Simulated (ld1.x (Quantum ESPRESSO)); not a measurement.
# Fr: a TM potential and its near relatives

Aim: generate and test one potential in full, then change a few of its settings and see what happens to hardness, ghosts and transferability.

Method: ld1.x (Quantum ESPRESSO) 7.5, PBE, scalar-relativistic.

1 further run of the same task is left out (it didn't finish).

### Step 1. Settings

Typed settings, in words:

```json
{
  "element": "francium (Fr, Z = 87)",
  "type": "norm-conserving Troullier–Martins (Kleinman–Bylander form)",
  "frozen core": "[Rn]",
  "valence charge": "1",
  "reference configuration": "7s1 7p0",
  "partial waves": "7s (bound): rc 3.85 bohr; 7p (bound, empty): rc 3.95 bohr; 6d channel at 0.05 Ry: rc 3.70 bohr",
  "local potential": "all-electron potential smoothed inside 2.80 bohr (lloc = -1)",
  "core correction": "a·sin(br)/r model core inside 2.20 bohr"
}
```

### Step 2. Generation of the first potential

Fr.in

```
 &input
   title='Fr', zed=87., rel=1, dft='PBE', iswitch=3,
   config='[Rn] 6d-2 7s1 7p0',
   nld=3, rlderiv=4.30, eminld=-2.0, emaxld=5.0, deld=0.02
 /
 &inputp
   pseudotype=2, tm=.true., lloc=-1, rcloc=2.80,
   nlcc=.true., rcore=2.20,
   file_pseudopw='Fr.UPF', file_wfcaegen='ae.wfc', file_wfcncgen='nc.wfc', file_beta='beta', file_chi='chi'
 /
3
7S  1  0   1.00   0.00  3.85  3.85  0.0
7P  2  1   0.00   0.00  3.95  3.95  0.0
6D  3  2  -2.00   0.05  3.70  3.70  0.0
 &test
   configts(1)='7s1 7p0'
 /
```

Run with:

```sh
$ ld1.x < Fr.in > Fr.out
```

Output in Fr.out (without the banner and most projector matrices):

```text
     Program LD1 v.7.5
     --------------------------- All-electron run ----------------------------

     Fr
     scalar relativistic calculation

     atomic number is 87.00
     dft =PBE   lsd =0 sic =0 latt =0  beta=0.20 tr2=1.0E-14
     Exchange-correlation= PBE
                           (   1   4   3   4   0   0   0)
     mesh =1287 r(mesh) = 100.39294 a.u. xmin = -7.00 dx = 0.01250
     1 Ry =  13.60569312 eV, c = 137.03599908

     n l     nl                  e(Ry)          e(Ha)          e(eV)
     1 0     1S 1( 2.00)     -7454.2557     -3727.1278   -101420.3152
     2 0     2S 1( 2.00)     -1363.6448      -681.8224    -18553.3321
     2 1     2P 1( 6.00)     -1152.1225      -576.0612    -15675.4247
     3 0     3S 1( 2.00)      -336.3703      -168.1851     -4576.5508
     3 1     3P 1( 6.00)      -276.7859      -138.3930     -3765.8646
     4 0     4S 1( 2.00)       -81.3830       -40.6915     -1107.2723
     4 1     4P 1( 6.00)       -61.8903       -30.9452      -842.0611
     3 2     3D 1(10.00)      -220.7715      -110.3858     -3003.7498
     5 0     5S 1( 2.00)       -16.3009        -8.1504      -221.7846
     5 1     5P 1( 6.00)       -10.5502        -5.2751      -143.5433
     4 2     4D 1(10.00)       -40.8189       -20.4095      -555.3701
     6 0     6S 1( 2.00)        -2.0914        -1.0457       -28.4553
     5 2     5D 1(10.00)        -4.2350        -2.1175       -57.6198
     4 3     4F 1(14.00)       -17.9464        -8.9732      -244.1736
     6 1     6P 1( 6.00)        -0.8972        -0.4486       -12.2075
     7 0     7S 1( 1.00)        -0.1594        -0.0797        -2.1693
     7 1     7P 1( 0.00)        -0.0445        -0.0223        -0.6055

     final scf error:  1.7E-15 reached in  26 iterations

     Etot =  -48517.208602 Ry,  -24258.604301 Ha, -660110.251428 eV

     Ekin =   55907.774861 Ry,   27953.887430 Ha,  760664.027947 eV
     Encl = -121919.753412 Ry,  -60959.876706 Ha,-1658802.750553 eV
     Eh   =   18350.519882 Ry,    9175.259941 Ha,  249671.542162 eV
     Exc  =    -855.749933 Ry,    -427.874967 Ha,  -11643.070984 eV

     normalization and overlap integrals

     s(1S/1S) =  1.000000  <r> =   0.0148  <r2> =    0.0003  r(max) =   0.0090
     s(2S/2S) =  1.000000  <r> =   0.0622  <r2> =    0.0046  r(max) =   0.0528
     s(2P/2P) =  1.000000  <r> =   0.0572  <r2> =    0.0040  r(max) =   0.0443
     s(3S/3S) =  1.000000  <r> =   0.1604  <r2> =    0.0295  r(max) =   0.1491
     s(3P/3P) =  1.000000  <r> =   0.1635  <r2> =    0.0310  r(max) =   0.1491
     s(4S/4S) =  1.000000  <r> =   0.3501  <r2> =    0.1382  r(max) =   0.3317
     s(4P/4P) =  1.000000  <r> =   0.3751  <r2> =    0.1597  r(max) =   0.3531
     s(3D/3D) =  1.000000  <r> =   0.1484  <r2> =    0.0258  r(max) =   0.1220
     s(5S/5S) =  1.000000  <r> =   0.7497  <r2> =    0.6284  r(max) =   0.7023
     s(5P/5P) =  1.000000  <r> =   0.8475  <r2> =    0.8070  r(max) =   0.7859
     s(4D/4D) =  1.000000  <r> =   0.3914  <r2> =    0.1764  r(max) =   0.3576
     s(6S/6S) =  1.000000  <r> =   1.7622  <r2> =    3.4830  r(max) =   1.5826
     s(5D/5D) =  1.000000  <r> =   1.0341  <r2> =    1.2213  r(max) =   0.9018
     s(4F/4F) =  1.000000  <r> =   0.3972  <r2> =    0.1863  r(max) =   0.3156
     s(6P/6P) =  1.000000  <r> =   2.2592  <r2> =    5.7989  r(max) =   1.9330
     s(7S/7S) =  1.000000  <r> =   5.5138  <r2> =   34.7146  r(max) =   4.5795
     s(7P/7P) =  1.000000  <r> =   8.5605  <r2> =   84.0923  r(max) =   7.0048

     ------------------------ End of All-electron run ------------------------

     --------------------- Generating NC pseudopotential ---------------------

      Generating local potential from pseudized AE potential:
      Matching radius rcloc =   2.8000

      Local pseudo, rcloc= 2.813 Estimated cut-off energy=     3.19 Ry

      Computing core charge for nlcc:

       r > 2.22 : true rho core
       r < 2.22 : rho core = a sin(br)/r    a=   3.25  b=   1.12

      Integrated core pseudo-charge :   9.97

      Wfc   7S  rcut= 3.893  Using Troullier-Martins method

      Wfc   7P  rcut= 3.991  Using Troullier-Martins method

      Wfc   6D  rcut= 3.703  Using Troullier-Martins method

     ------------------- End of pseudopotential generation -------------------

     [... the all-electron block is printed once more ...]


     Computing logarithmic derivative in   4.27533
     Computing logarithmic derivative in   4.27533
     Computing the partial wave expansion
     R is outside the sphere for l=    0 j= 0.00
     R is outside the sphere for l=    1 j= 0.00
     R is outside the sphere for l=    2 j= 0.00

     ---------------------- Testing the pseudopotential ----------------------

     Fr
     scalar relativistic calculation

     atomic number is 87.00   valence charge is  1.00
     dft =PBE   lsd =0 sic =0 latt =0  beta=0.20 tr2=1.0E-14
     mesh =1287 r(mesh) = 100.39294 xmin = -7.00 dx = 0.01250

     n l     nl             e AE (Ry)        e PS (Ry)    De AE-PS (Ry)
     1 0     7S   1( 1.00)       -0.15944       -0.15944       -0.00000
     2 1     7P   1( 0.00)       -0.04450       -0.04450       -0.00000

     eps = 6.2E-16  iter =  3

     Etot =  -48517.208602 Ry,  -24258.604301 Ha, -660110.251428 eV
     Etotps =    -8.191478 Ry,      -4.095739 Ha,    -111.450743 eV

     Ekin =       0.089695 Ry,       0.044848 Ha,       1.220365 eV
     Encl =      -0.449568 Ry,      -0.224784 Ha,      -6.116687 eV
     Ehrt =       0.163497 Ry,       0.081749 Ha,       2.224495 eV
     Ecxc =      -8.135704 Ry,      -4.067852 Ha,    -110.691890 eV
     (Ecc =      -7.892545 Ry,      -3.946272 Ha,    -107.383542 eV)
     Epseu=       0.140601 Ry,       0.070301 Ha,       1.912976 eV

     ---------------------- End of pseudopotential test ----------------------
```

It took 0.98 s on 1 thread, shared host. This counts the later configuration tests of the new file too.

Partial waves on a coarse radial grid (AE all-electron, PS pseudo):

```
r (bohr)    7p AE   7p PS
   0.198  -0.0126  0.0088
   0.395  -0.0177  0.0325
   0.593   0.0723  0.0642
   0.790   0.0653  0.0944
   0.988   0.0016  0.1152
   1.185  -0.0656  0.1225
   1.383  -0.1137  0.1175
   1.580  -0.1382  0.1046
   1.778  -0.1421  0.0892
   1.975  -0.1303  0.0753
   2.173  -0.1074  0.0649
   2.370  -0.0777  0.0589
   2.568  -0.0437  0.0574
   2.765  -0.0080  0.0607
   2.963   0.0281  0.0694
   3.160   0.0633  0.0840
   3.358   0.0974  0.1051
   3.555   0.1294  0.1312
   3.753   0.1597  0.1598
   3.950   0.1876  0.1876
   4.148   0.2135  0.2135
   4.345   0.2372  0.2372
   4.542   0.2587  0.2587
   4.740   0.2784  0.2784
   4.938   0.2960  0.2960
   5.135   0.3116  0.3116
```

### Step 3. Transferability test

Fr.test.in

```
 &input
   title='Fr', zed=87., rel=1, dft='PBE', iswitch=2,
   config='[Rn] 6d-2 7s1 7p0'
 /
 &test
   file_pseudo='Fr.UPF', nconf=3,
   configts(1)='7s1 7p0',
   configts(2)='7s0.5 7p0',
   configts(3)='7s0 7p1'
 /
```

Run with:

```sh
$ ld1.x < Fr.test.in > Fr.test.out
```

Fr.test.out, the pseudopotential blocks:

```text
     ---------------------- Testing the pseudopotential ----------------------

     Fr
     scalar relativistic calculation

     atomic number is 87.00   valence charge is  1.00
     dft =PBE   lsd =0 sic =0 latt =0  beta=0.20 tr2=1.0E-14
     mesh =1287 r(mesh) = 100.39294 xmin = -7.00 dx = 0.01250

     n l     nl             e AE (Ry)        e PS (Ry)    De AE-PS (Ry)
     1 0     7S   1( 1.00)       -0.15944       -0.15944        0.00000
     2 1     7P   1( 0.00)       -0.04450       -0.04450       -0.00000

     eps = 3.8E-17  iter =  3

     Etot =  -48517.208602 Ry,  -24258.604301 Ha, -660110.251427 eV
     Etotps =    -8.191479 Ry,      -4.095739 Ha,    -111.450743 eV

     Ekin =       0.089695 Ry,       0.044848 Ha,       1.220364 eV
     Encl =      -0.449568 Ry,      -0.224784 Ha,      -6.116687 eV
     Ehrt =       0.163497 Ry,       0.081749 Ha,       2.224495 eV
     Ecxc =      -8.135704 Ry,      -4.067852 Ha,    -110.691890 eV
     (Ecc =      -7.892545 Ry,      -3.946272 Ha,    -107.383542 eV)
     Epseu=       0.140601 Ry,       0.070301 Ha,       1.912976 eV

     ---------------------- End of pseudopotential test ----------------------

     ---------------------- Testing the pseudopotential ----------------------

     Fr
     scalar relativistic calculation

     atomic number is 87.00   valence charge is  1.00
     dft =PBE   lsd =0 sic =0 latt =0  beta=0.20 tr2=1.0E-14
     mesh =1287 r(mesh) = 100.39294 xmin = -7.00 dx = 0.01250

     n l     nl             e AE (Ry)        e PS (Ry)    De AE-PS (Ry)
     1 0     7S   1( 0.50)       -0.29443       -0.29616        0.00173
     2 1     7P   1( 0.00)       -0.14746       -0.14767        0.00022

     eps = 1.5E-15  iter =  4

     Etot =  -48517.095869 Ry,  -24258.547934 Ha, -660108.717608 eV
     Etotps =    -8.078406 Ry,      -4.039203 Ha,    -109.912317 eV
     dEtot_ae =       0.112734 Ry
     dEtot_ps =       0.113072 Ry,   Delta E=      -0.000339 Ry

     Ekin =       0.054641 Ry,       0.027321 Ha,       0.743434 eV
     Encl =      -0.245793 Ry,      -0.122897 Ha,      -3.344186 eV
     Ehrt =       0.044429 Ry,       0.022215 Ha,       0.604492 eV
     Ecxc =      -8.023716 Ry,      -4.011858 Ha,    -109.168222 eV
     (Ecc =      -7.892545 Ry,      -3.946272 Ha,    -107.383542 eV)
     Epseu=       0.092032 Ry,       0.046016 Ha,       1.252166 eV

     ---------------------- End of pseudopotential test ----------------------

     ---------------------- Testing the pseudopotential ----------------------

     Fr
     scalar relativistic calculation

     atomic number is 87.00   valence charge is  1.00
     dft =PBE   lsd =0 sic =0 latt =0  beta=0.20 tr2=1.0E-14
     mesh =1287 r(mesh) = 100.39294 xmin = -7.00 dx = 0.01250

     n l     nl             e AE (Ry)        e PS (Ry)    De AE-PS (Ry)
     1 0     7S   1( 0.00)       -0.21564       -0.21891        0.00327
     2 1     7P   1( 1.00)       -0.09354       -0.09397        0.00043

     eps = 9.0E-18  iter =  9

     Etot =  -48517.090508 Ry,  -24258.545254 Ha, -660108.644679 eV
     Etotps =    -8.072102 Ry,      -4.036051 Ha,    -109.826539 eV
     dEtot_ae =       0.118094 Ry
     dEtot_ps =       0.119377 Ry,   Delta E=      -0.001283 Ry

     Ekin =       0.130231 Ry,       0.065116 Ha,       1.771886 eV
     Encl =      -0.321720 Ry,      -0.160860 Ha,      -4.377225 eV
     Ehrt =       0.112797 Ry,       0.056399 Ha,       1.534685 eV
     Ecxc =      -8.036802 Ry,      -4.018401 Ha,    -109.346261 eV
     (Ecc =      -7.892545 Ry,      -3.946272 Ha,    -107.383542 eV)
     Epseu=       0.043392 Ry,       0.021696 Ha,       0.590375 eV

     ---------------------- End of pseudopotential test ----------------------
```

Excitation and ionisation energies from 7s1 7p0, with the error of the potential.

```csv
valence configuration,charge,ΔE all-electron (eV),error AE − PS (meV)
7s0.5 7p0,+0.5,1.534,-4.6
7s0 7p1,0,1.607,-17
```

(Part 1 of 2 ends here.)
